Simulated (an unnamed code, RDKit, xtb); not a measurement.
**Isomers of C4H7BF3N, a sample narrowed down**

A sample of isomers of C4H7BF3N is drawn. Aim: find which of them has the lowest free energy at 298.15 K, then its properties. The sample is small against all isomers, and the most stable one of this formula need not be in it.

Plan: many cheap relaxations first (GFN2-xTB), then density-functional screening, relaxation at PBE-D3(BJ)/def2-SVP, vibrations (at GFN2-xTB) and a final energy. The numbers are computed, not measured.

## 1. Candidates

Isomers were taken from a list of plausible structures; this is a sample, not all of them. That gives 8 candidates.

| label | SMILES | spin |
| --- | --- | --- |
| c126 | CCB(N)C(F)=C(F)F | singlet |
| c282 | C#CC[NH2+][BH2-]C(F)(F)F | singlet |
| c310 | CC#C[B@H-]([NH3+])C(F)(F)F | singlet |
| c369 | [BH3-][N+]#CCCC(F)(F)F | singlet |
| c594 | F[BH2-][N+]#CC[C@H](F)CF | singlet |
| c629 | BN[C@H](C=C)C(F)(F)F | singlet |
| c805 | BN[C@H](C)C(F)=C(F)F | singlet |
| c980 | B[N@@]1C[C@H]1C(F)(F)CF | singlet |

Candidates are built by distance geometry, with a force field where one applies, in up to four conformers (letters a to d).

**Question.** With final energies at CCSD(T)/def2-SVP + MP2/def2-TZVPP - MP2/def2-SVP, which structure will this search put lowest in free energy, and by what margin?

| quantity | value |
| --- | --- |
| lowest structure found | CCB(N)C(F)=C(F)F, singlet |
| next finalist | BN[C@H](C=C)C(F)(F)F, singlet, 1.6 kcal/mol higher in G |
| share at equilibrium, among the finalists | 90.4 % |

The lowest structure found is `CCB(N)C(F)=C(F)F`. The margin, 1.6 kcal/mol, is modest. HF/STO-3G, r2SCAN-D4/def2-SVP, PBE-D3(BJ)/def2-SVP and MP2/def2-SVP already put its bonding pattern lowest among the structures in one piece; GFN2-xTB favours the singlet F[BH2-][N+]#CC[C@H](F)CF; HF/def2-SVP favours the singlet BN[C@H](C=C)C(F)(F)F. 7 minima inside the window were never screened. Lowest found is not proven lowest: the search is finite, and each finalist counts with one conformer. Only 8 drawn patterns were tried, so whole families of isomers are missing, and the result ranks this sample alone. The lowest isomer need not be the one that is made and kept in a bottle, which depends on barriers.
